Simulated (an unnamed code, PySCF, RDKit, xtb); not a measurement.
# Solving C2H3AlF2Zn, step by step, part 2 of 2

Only the formula C2H3AlF2Zn is given. Aim: find the structure of lowest free energy at 298.15 K, then its properties.

xtb, the unnamed code and PySCF; isolated molecules. The steps go on from the part before.

## (11) c058b at MP2/def2-TZVPP

input.yaml reads:

```yaml
crystal:
  periodic: [false, false, false]
  atoms:
    - {symbol: C, position_ang: [0.955346, -0.709529, 1.396071]}
    - {symbol: C, position_ang: [0.130205, -0.183245, 2.314568]}
    - {symbol: Al, position_ang: [1.054721, 0.039893, -0.382464]}
    - {symbol: F, position_ang: [1.690221, -0.804945, -1.670511]}
    - {symbol: F, position_ang: [0.066682, 1.333285, -0.745129]}
    - {symbol: Zn, position_ang: [3.339868, 1.475635, 0.236449]}
    - {symbol: H, position_ang: [1.563584, -1.574937, 1.694127]}
    - {symbol: H, position_ang: [0.042448, -0.586517, 3.331817]}
    - {symbol: H, position_ang: [-0.506214, 0.682070, 2.091987]}
basis:
  gaussian: {orbitals: def2-TZVPP}
correlation: {method: mp2, frozen_orbitals: {Zn: 5, Al: 5, H: 0, F: 1, C: 1}}
```

Command:

```bash
$ dft run input.yaml --threads 2 --pin off --max-ram 4350MiB --events-out events.jsonl --progress --plain --runs-dir runs
```

What it wrote, shortened:

```text
Warning: RAYON_NUM_THREADS=2 ignored (pool sized by the plan → 2); use --threads N
Functional definition: HF
  name "HF"
[...]
1732 factors; integrals over basis functions are off by at most 8.0e-4 eV
[...]
mean field -62486.85255729 eV, -2296.3494763704 hartree, gradient 1.9e-6 eV, S^2 0.000000; 0 other end points of the search recorded, 0 dependent functions left out; unrestricted orbitals would lower it
14 core orbitals not correlated, not the lowest: weight in the atoms' cores, before any rotation towards them, 1.000 or more for the frozen orbitals, at most 0.000 for the correlated occupied ones
reference -62486.85255729 eV, -2296.3494763704 hartree; 24, 24 occupied and 234, 234 virtual orbitals, 1732 factors
second order -47.02645801 eV of doubles, -0.00000000 eV of singles
Total energy: -62533.87901530 eV, -2298.0776668267 hartree
```

It took 16 s on 2 threads of Arm Neoverse V1, shared host; peak memory 0.77 GiB.

## (12) c069b at CCSD(T)/def2-SVP

input.yaml reads:

```yaml
crystal:
  periodic: [false, false, false]
  atoms:
    - {symbol: C, position_ang: [-0.886272, -0.114493, 2.435374]}
    - {symbol: C, position_ang: [-0.613759, -0.168437, 1.123854]}
    - {symbol: Al, position_ang: [3.470222, 0.137269, -0.498385]}
    - {symbol: F, position_ang: [4.457990, -1.188639, -0.705644]}
    - {symbol: F, position_ang: [4.156052, 1.589772, -0.941740]}
    - {symbol: Zn, position_ang: [1.182175, -0.035390, 0.391578]}
    - {symbol: H, position_ang: [-0.108546, 0.009768, 3.199809]}
    - {symbol: H, position_ang: [-1.908951, -0.191516, 2.829174]}
    - {symbol: H, position_ang: [-1.479037, -0.295347, 0.455871]}
basis:
  gaussian:
    orbitals: def2-SVP
correlation:
  method: ccsd_t
  frozen_orbitals: {Zn: 5, Al: 5, H: 0, F: 1, C: 1}
```

Command:

```bash
$ dft run input.yaml --threads 2 --pin off --max-ram 4350MiB --events-out events.jsonl --progress --plain --runs-dir runs
```

What it wrote, shortened:

```text
Warning: RAYON_NUM_THREADS=2 ignored (pool sized by the plan → 2); use --threads N
[... 2 set-up lines as earlier in the session ...]
[...]
1159 factors; integrals over basis functions are off by at most 1.5e-3 eV
[...]
mean field -62468.20551832 eV, -2295.6642103278 hartree, gradient 1.3e-6 eV, S^2 0.000000; 0 other end points of the search recorded, 0 dependent functions left out; unrestricted orbitals would lower it
14 core orbitals not correlated, not the lowest: weight in the atoms' cores, before any rotation towards them, 1.000 or more for the frozen orbitals, at most 0.000 for the correlated occupied ones
reference -62468.20551832 eV, -2295.6642103278 hartree; 24, 24 occupied and 82, 82 virtual orbitals, 1159 factors
second order -28.92525573 eV of doubles, -0.00000000 eV of singles
cycle   1  -28.03441716 eV  change    8.9e-1 eV  update   1.5e-1
[...]
cycle   9  -29.03413681 eV  change    1.8e-5 eV  update   3.8e-5
perturbative correction -0.78240755 eV, -0.0287529471 hartree
Total energy: -62498.02206268 eV, -2296.7599481226 hartree
```

It took 35 s on 2 threads of Arm Neoverse V1, shared host; peak memory 0.73 GiB.

For c058b, c069b the log finds that unrestricted Hartree-Fock orbitals lie lower, a sign to watch the closed-shell reference there.

## (13) The ranking

Energies in kcal/mol from c058b; G adds the thermal terms to the CCSD(T)/def2-SVP + MP2/def2-TZVPP - MP2/def2-SVP energy.

| label | SMILES | spin | PBE0-D3(BJ)/def2-SVP | HF/def2-SVP | MP2/def2-SVP | CCSD(T)/def2-SVP + MP2/def2-TZVPP - MP2/def2-SVP | G | share at equilibrium | T1 |
| --- | --- | --- | --- | --- | --- | --- | --- | --- | --- |
| c058b | [CH2][CH][Al]([F])([F])[Zn] ‡ | singlet | 0.0 | 0.0 | 0.0 | 0.0 | 0.0 | 100.0 % | 0.012 |
| c069b | C=[CH][Zn][Al]([F])[F] | singlet | 5.4 | 6.6 | 3.1 | 8.5 | 9.8 | < 0.1 % | 0.014 |
| c683 | [CH][C][AlH]1[F][ZnH][F]1 ‡ | singlet | 20.9 | 14.7 | 7.9 | 27.2 | 23.9 | < 0.1 % | 0.013 |

‡ marks the bonded skeleton alone, with all bonds drawn single: no Lewis structure was assigned that passes a check against the bond lengths.

Lowest found: c058b, `[CH2][CH][Al]([F])([F])[Zn]` ‡, a singlet of point group C1. Bond lengths: C1–C2 1.342 Å, C1–Al3 1.933 Å, Al3–F4 1.666 Å, Al3–F5 1.668 Å, Al3–Zn6 2.769 Å, C1–H7 1.099 Å, C2–H8 1.098 Å, C2–H9 1.097 Å. Some angles: C2–C1–Al3 120.6°, C1–Al3–F4 122.3°, C1–Al3–F5 118.1°, C1–Al3–Zn6 92.2°, F4–Al3–F5 116.8°, F4–Al3–Zn6 96.9°, F5–Al3–Zn6 97.8°, C1–C2–H8 122.6°, C1–C2–H9 121.8°, C2–C1–H7 117.6°.

```xyz
9

C     0.9553   -0.7095    1.3961
C     0.1302   -0.1832    2.3146
Al    1.0547    0.0399   -0.3825
F     1.6902   -0.8049   -1.6705
F     0.0667    1.3333   -0.7451
Zn    3.3399    1.4756    0.2364
H     1.5636   -1.5749    1.6941
H     0.0424   -0.5865    3.3318
H    -0.5062    0.6821    2.0920
```

‡ marks the bonded skeleton alone, with all bonds drawn single: no Lewis structure was assigned that passes a check against the bond lengths.

## (14) Density, orbitals and dipole (PBE0/def2-SVPD)

input.yaml reads:

```yaml
crystal:
  periodic: [false, false, false]
  atoms:
    - {symbol: C, position_ang: [0.955346, -0.709529, 1.396071]}
    - {symbol: C, position_ang: [0.130205, -0.183245, 2.314568]}
    - {symbol: Al, position_ang: [1.054721, 0.039893, -0.382464]}
    - {symbol: F, position_ang: [1.690221, -0.804945, -1.670511]}
    - {symbol: F, position_ang: [0.066682, 1.333285, -0.745129]}
    - {symbol: Zn, position_ang: [3.339868, 1.475635, 0.236449]}
    - {symbol: H, position_ang: [1.563584, -1.574937, 1.694127]}
    - {symbol: H, position_ang: [0.042448, -0.586517, 3.331817]}
    - {symbol: H, position_ang: [-0.506214, 0.682070, 2.091987]}
basis:
  gaussian: {orbitals: def2-SVPD}
hamiltonian: {xc: {name: PBE0}}
output: {forces: true, orbitals: {seedname: orbitals}}
```

Command:

```bash
$ dft run input.yaml --threads 2 --pin off --max-ram 4350MiB --events-out events.jsonl --progress --plain --runs-dir runs
```

What it wrote, shortened:

```text
Warning: RAYON_NUM_THREADS=2 ignored (pool sized by the plan → 2); use --threads N
[... 2 set-up lines as earlier in the session ...]
[...]
1611 factors; integrals over basis functions are off by at most 9.7e-4 eV
[...]
mean field -62545.11902258 eV, -2298.4907294757 hartree, gradient 3.2e-5 eV, S^2 0.000000; 0 other end points of the search recorded, 0 dependent functions left out
[...]
Atom 4 at     0.066682     1.333285    -0.745129 Å, force    -0.219177     0.322857    -0.089449 eV/Å
Atom 5 at     3.339868     1.475635     0.236449 Å, force     0.010029     0.018914    -0.022510 eV/Å
Atom 6 at     1.563584    -1.574937     1.694127 Å, force    -0.034355     0.038669    -0.020156 eV/Å
Atom 7 at     0.042448    -0.586517     3.331817 Å, force     0.006363     0.016965    -0.065891 eV/Å
Atom 8 at    -0.506214     0.682070     2.091987 Å, force     0.048795    -0.052398     0.023679 eV/Å
Dipole moment:     0.535574     0.194025     0.616215 e Å
```

Wall time 7.5 s (2 threads of Arm Neoverse V1, shared host).

## (15) Frequencies after a tight-binding relaxation (GFN2-xTB)

start.xyz reads:

```xyz
9
c058b
C      0.955346    -0.709529     1.396071
C      0.130205    -0.183245     2.314568
Al     1.054721     0.039893    -0.382464
F      1.690221    -0.804945    -1.670511
F      0.066682     1.333285    -0.745129
Zn     3.339868     1.475635     0.236449
H      1.563584    -1.574937     1.694127
H      0.042448    -0.586517     3.331817
H     -0.506214     0.682070     2.091987
```

Command:

```bash
$ xtb start.xyz --gfn 2 --ohess tight
```

What it wrote, shortened:

```text
[...]
         ::                     SUMMARY                     ::
         :::::::::::::::::::::::::::::::::::::::::::::::::::::
         :: total energy             -17.046736217982 Eh    ::
         :: gradient norm              0.000294455838 Eh/a0 ::
         :: HOMO-LUMO gap              4.102581876074 eV    ::
         ::.................................................::
         :: SCC energy               -17.185941405858 Eh    ::
         :: -> isotropic ES            0.075726149251 Eh    ::
         :: -> anisotropic ES          0.000514345052 Eh    ::
         :: -> anisotropic XC          0.005198588668 Eh    ::
         :: -> dispersion             -0.005656093940 Eh    ::
         :: repulsion energy           0.139205187876 Eh    ::
         :: add. restraining           0.000000000000 Eh    ::
         :: total charge               0.000000000000 e     ::
         :::::::::::::::::::::::::::::::::::::::::::::::::::::
[...]
          | TOTAL ENERGY              -17.046736217984 Eh   |
          | TOTAL ENTHALPY            -16.991874931565 Eh   |
          | TOTAL FREE ENERGY         -17.036666723650 Eh   |
          | GRADIENT NORM               0.000294415742 Eh/α |
[...]
```

## (16) Electronic excitations (TD-CAM-B3LYP/def2-SVPD)

An in-house driver calls PySCF's response routines at TD-CAM-B3LYP/def2-SVPD; it has no typed input.

What it wrote:

```text
coarse grid: 42168 points
cycle   1  E = -2299.0352616456  dE = -1.408e-01  |g| = 8.348e-01  |ddm| = 3.984e+00
cycle   2  E = -2298.9415478386  dE =  9.371e-02  |g| = 1.204e+00  |ddm| = 1.933e+00
cycle   3  E = -2299.1659904952  dE = -2.244e-01  |g| = 5.440e-02  |ddm| = 9.136e-01
cycle   4  E = -2299.1665515497  dE = -5.611e-04  |g| = 3.698e-02  |ddm| = 1.482e-01
cycle   5  E = -2299.1668534357  dE = -3.019e-04  |g| = 7.903e-03  |ddm| = 5.023e-02
cycle   6  E = -2299.1668656761  dE = -1.224e-05  |g| = 2.669e-03  |ddm| = 1.621e-02
cycle   7  E = -2299.1668675994  dE = -1.923e-06  |g| = 4.643e-04  |ddm| = 4.387e-03
final grid: 86672 points
cycle   8  E = -2299.1668570252  dE = -1.885e-07  |g| = 4.487e-04  |ddm| = 2.344e-03
cycle   9  E = -2299.1668570172  dE =  7.959e-09  |g| = 5.485e-04  |ddm| = 9.278e-04
cycle  10  E = -2299.1668570742  dE = -5.697e-08  |g| = 4.622e-05  |ddm| = 4.671e-04
cycle  11  E = -2299.1668570751  dE = -8.604e-10  |g| = 2.438e-05  |ddm| = 9.001e-05
converged SCF energy = -2299.1668570751

Static polarisability (au): isotropic 88.332, principal 71.313 81.667 112.017

Singlet excitations
state   eV       nm        f      main configurations
  1   4.8353    256.4   0.59868   H->L 0.95
  2   5.5135    224.9   0.19666   H->L+1 0.89
  3   5.7038    217.4   0.27809   H->L+2 0.90
  4   5.8447    212.1   0.09326   H-1->L 0.80
  5   6.1857    200.4   0.14824   H-2->L 0.32, H->L+3 0.19, H-1->L 0.13
  6   6.5550    189.1   0.07880   H->L+3 0.63, H-2->L 0.30
  7   6.7942    182.5   0.20827   H-1->L+1 0.59, H-2->L 0.20, H-1->L+3 0.08
  8   7.0646    175.5   0.05415   H-1->L+2 0.65, H-2->L+1 0.10

Triplet excitations (Tamm-Dancoff, eV): 3.0645 3.9552 4.1770
```

The roots found:

| excited state | energy (eV) | strength |
| --- | --- | --- |
| 1 | 4.835 | 0.5987 |
| 2 | 5.513 | 0.1967 |
| 3 | 5.704 | 0.2781 |
| 4 | 5.845 | 0.0933 |
| 5 | 6.186 | 0.1482 |
| 6 | 6.555 | 0.0788 |
| 7 | 6.794 | 0.2083 |
| 8 | 7.065 | 0.0541 |

## (17) NMR shieldings (GIAO PBE0/pcSseg-1)

An in-house driver calls PySCF's response routines at GIAO PBE0/pcSseg-1; it has no typed input.

What it wrote:

```text
coarse grid: 42168 points
cycle   1  E = -2298.6047152423  dE = -1.395e-01  |g| = 1.164e+00  |ddm| = 2.745e+00
cycle   2  E = -2298.3220098976  dE =  2.827e-01  |g| = 1.982e+00  |ddm| = 1.858e+00
cycle   3  E = -2298.7823514011  dE = -4.603e-01  |g| = 9.314e-02  |ddm| = 1.054e+00
cycle   4  E = -2298.7832647611  dE = -9.134e-04  |g| = 6.316e-02  |ddm| = 1.395e-01
cycle   5  E = -2298.7842390501  dE = -9.743e-04  |g| = 1.167e-02  |ddm| = 6.087e-02
cycle   6  E = -2298.7842636702  dE = -2.462e-05  |g| = 5.740e-03  |ddm| = 1.252e-02
cycle   7  E = -2298.7842722076  dE = -8.537e-06  |g| = 8.488e-04  |ddm| = 4.793e-03
final grid: 86672 points
cycle   8  E = -2298.7842653401  dE = -1.829e-08  |g| = 1.419e-03  |ddm| = 1.889e-03
cycle   9  E = -2298.7842649106  dE =  4.295e-07  |g| = 2.528e-03  |ddm| = 2.108e-03
cycle  10  E = -2298.7842655902  dE = -6.796e-07  |g| = 1.868e-04  |ddm| = 1.155e-03
cycle  11  E = -2298.7842655963  dE = -6.153e-09  |g| = 2.887e-05  |ddm| = 1.693e-04
cycle  12  E = -2298.7842655964  dE = -1.091e-10  |g| = 9.703e-06  |ddm| = 2.218e-05
converged SCF energy = -2298.7842655964

GIAO shielding tensors (ppm)
atom      isotropic    diamagn.    paramagn.     s11        s22        s33       span
  0 C       34.679     259.559    -224.879    -90.384     22.354    172.068    262.451
  1 C       31.676     254.060    -222.384    -99.904     32.089    162.843    262.747
  2 Al     470.173     793.900    -323.727    408.178    484.801    517.539    109.361
  3 F      322.812     470.290    -147.479    267.357    300.496    400.582    133.225
  4 F      337.186     471.868    -134.682    270.326    329.219    412.012    141.687
  5 Zn    2469.892    2520.664     -50.772   2443.242   2454.632   2511.801     68.559
  6 H       24.879      29.683      -4.804     21.569     25.745     27.321      5.752
  7 H       24.632      27.689      -3.057     21.527     24.191     28.178      6.651
  8 H       24.784      31.355      -6.572     20.785     23.984     29.582      8.797
```

Isotropic shieldings (absolute, not shifts):

| atoms | shielding (ppm) |
| --- | --- |
| C1 | 34.7 |
| C2 | 31.7 |
| Al3 | 470.2 |
| F4 | 322.8 |
| F5 | 337.2 |
| Zn6 | 2469.9 |
| H7 | 24.88 |
| H8 | 24.63 |
| H9 | 24.78 |

## (18) The cation at the same geometry (PBE0/def2-SVPD)

input.yaml: that of step 14 with these lines changed.

```diff
@@ -13,4 +13,9 @@
 basis:
-  gaussian: {orbitals: def2-SVPD}
-hamiltonian: {xc: {name: PBE0}}
-output: {forces: true, orbitals: {seedname: orbitals}}
+  gaussian:
+    orbitals: def2-SVPD
+total_charge: 1
+magnetization:
+  spin_polarized: true
+  initial_magnetization: 1
+hamiltonian:
+  xc: {name: PBE0}
```

Command:

```bash
$ dft run input.yaml --threads 2 --pin off --max-ram 4350MiB --events-out events.jsonl --progress --plain --runs-dir runs
```

What it wrote, shortened:

```text
Warning: RAYON_NUM_THREADS=2 ignored (pool sized by the plan → 2); use --threads N
[... 2 set-up lines as earlier in the session ...]
[...]
1576 factors; their error is unknown
[...]
mean field -62535.96712142 eV, -2298.1544033112 hartree, gradient 5.7e-5 eV, S^2 0.762719; 2 other end points of the search recorded, 0 dependent functions left out
reference -62535.96717551 eV, -2298.1544052990 hartree; 38, 37 occupied and 130, 131 virtual orbitals, 1576 factors
Total energy: -62535.96717551 eV, -2298.1544052990 hartree
```

Run time: 17 s. Hardware: 2 threads of Arm Neoverse V1, shared host.

Difference from the parent: 9.15 eV.

## (19) The anion at the same geometry (PBE0/def2-SVPD)

input.yaml reads:

```yaml
crystal:
  periodic: [false, false, false]
  atoms:
    - symbol: C
      position_ang: [0.955346, -0.709529, 1.396071]
    - symbol: C
      position_ang: [0.130205, -0.183245, 2.314568]
    - symbol: Al
      position_ang: [1.054721, 0.039893, -0.382464]
    - symbol: F
      position_ang: [1.690221, -0.804945, -1.670511]
    - symbol: F
      position_ang: [0.066682, 1.333285, -0.745129]
    - symbol: Zn
      position_ang: [3.339868, 1.475635, 0.236449]
    - symbol: H
      position_ang: [1.563584, -1.574937, 1.694127]
    - symbol: H
      position_ang: [0.042448, -0.586517, 3.331817]
    - symbol: H
      position_ang: [-0.506214, 0.682070, 2.091987]
basis:
  gaussian:
    orbitals: def2-SVPD
total_charge: -1
magnetization:
  spin_polarized: true
  initial_magnetization: 1
hamiltonian:
  xc: {name: PBE0}
scf:
  lower_state_search: off
```

Command:

```bash
$ dft run input.yaml --threads 2 --pin off --max-ram 4350MiB --events-out events.jsonl --progress --plain --runs-dir runs
```

What it wrote, shortened:

```text
Warning: RAYON_NUM_THREADS=2 ignored (pool sized by the plan → 2); use --threads N
[... 2 set-up lines as earlier in the session ...]
[...]
1576 factors; their error is unknown
[...]
mean field -62545.74482330 eV, -2298.5137272277 hartree, gradient 9.9e-6 eV, S^2 0.759724; 0 other end points of the search recorded, 0 dependent functions left out
reference -62545.74486736 eV, -2298.5137288469 hartree; 39, 38 occupied and 129, 130 virtual orbitals, 1576 factors
Total energy: -62545.74486736 eV, -2298.5137288469 hartree
Checks for a lower state left out: stability, starts, cluster_reference, orbital_swaps, neighbouring_geometries, increment
```

It took 9 s on 2 threads of Arm Neoverse V1, shared host.

Parent less the species with the added electron: 0.63 eV.

## (20) The triplet at the same geometry (PBE0/def2-SVPD)

input.yaml reads:

```yaml
crystal:
  periodic: [false, false, false]
  atoms:
    - {symbol: C, position_ang: [0.955346, -0.709529, 1.396071]}
    - {symbol: C, position_ang: [0.130205, -0.183245, 2.314568]}
    - {symbol: Al, position_ang: [1.054721, 0.039893, -0.382464]}
    - {symbol: F, position_ang: [1.690221, -0.804945, -1.670511]}
    - {symbol: F, position_ang: [0.066682, 1.333285, -0.745129]}
    - {symbol: Zn, position_ang: [3.339868, 1.475635, 0.236449]}
    - {symbol: H, position_ang: [1.563584, -1.574937, 1.694127]}
    - {symbol: H, position_ang: [0.042448, -0.586517, 3.331817]}
    - {symbol: H, position_ang: [-0.506214, 0.682070, 2.091987]}
basis:
  gaussian:
    orbitals: def2-SVPD
total_charge: 0
magnetization:
  spin_polarized: true
  initial_magnetization: 2
hamiltonian:
  xc: pbe0
```

Command:

```bash
$ dft run input.yaml --threads 2 --pin off --max-ram 4350MiB --events-out events.jsonl --progress --plain --runs-dir runs
```

What it wrote, shortened:

```text
Warning: RAYON_NUM_THREADS=2 ignored (pool sized by the plan → 2); use --threads N
[... 2 set-up lines as earlier in the session ...]
[...]
1576 factors; their error is unknown
[...]
mean field -62542.16894235 eV, -2298.3823160266 hartree, gradient 2.6e-5 eV, S^2 2.004406; 4 other end points of the search recorded, 0 dependent functions left out
reference -62542.16898744 eV, -2298.3823176838 hartree; 39, 37 occupied and 129, 131 virtual orbitals, 1576 factors
Total energy: -62542.16898744 eV, -2298.3823176838 hartree
```

It took 18 s on 2 threads of Arm Neoverse V1, shared host.

It lies 2.95 eV above the singlet.

## (21) What came out

This closing draws on all 2 parts.

| quantity | value |
| --- | --- |
| lowest structure found | [CH2][CH][Al]([F])([F])[Zn] ‡, singlet, C1 |
| next finalist | C=[CH][Zn][Al]([F])[F], singlet, 9.8 kcal/mol higher in G |
| share at equilibrium, among the finalists | 100.0 % |
| funnel | 118 starts, 76 minima at GFN2-xTB, 11 screening runs, 2 rescued, 5 relaxed, 3 ranked |
| harmonic wavenumbers, lowest and highest (PBE0-D3(BJ)/def2-SVP) | 45 and 3218 cm⁻¹ |
| rotational constants, same geometry | 0.06593, 0.04037, 0.03272 cm⁻¹ |
| dipole moment (PBE0/def2-SVPD) | 4.03 D |
| HOMO energy (PBE0/def2-SVPD) | -7.24 eV |
| LUMO energy (PBE0/def2-SVPD) | -2.18 eV |
| HOMO–LUMO gap (PBE0/def2-SVPD) | 5.06 eV |
| lowest excitation (TD-CAM-B3LYP/def2-SVPD) | 4.84 eV (f = 0.599) |
| lowest triplet excitation, same level, Tamm-Dancoff | 3.06 eV |
| vertical ionisation energy | 9.15 eV |
| vertical electron affinity | 0.63 eV |
| vertical triplet less singlet | +2.95 eV |

The search ends on `[CH2][CH][Al]([F])([F])[Zn]` ‡. The margin of 9.8 kcal/mol over the next finalist is beyond the usual error of the last level; it says nothing of structures that weren't ranked. PBE0-D3(BJ)/def2-SVP, HF/def2-SVP and MP2/def2-SVP already put its bonding pattern lowest among the structures in one piece. One minimum inside the window was never screened. The search is not exhaustive (a finite list of starts, one conformer a finalist), so a lower isomer can't be ruled out. Patterns outside the rules of the enumeration were met only by chance. The lowest isomer need not be the one that is made and kept in a bottle, which depends on barriers.

‡ marks the bonded skeleton alone, with all bonds drawn single: no Lewis structure was assigned that passes a check against the bond lengths.
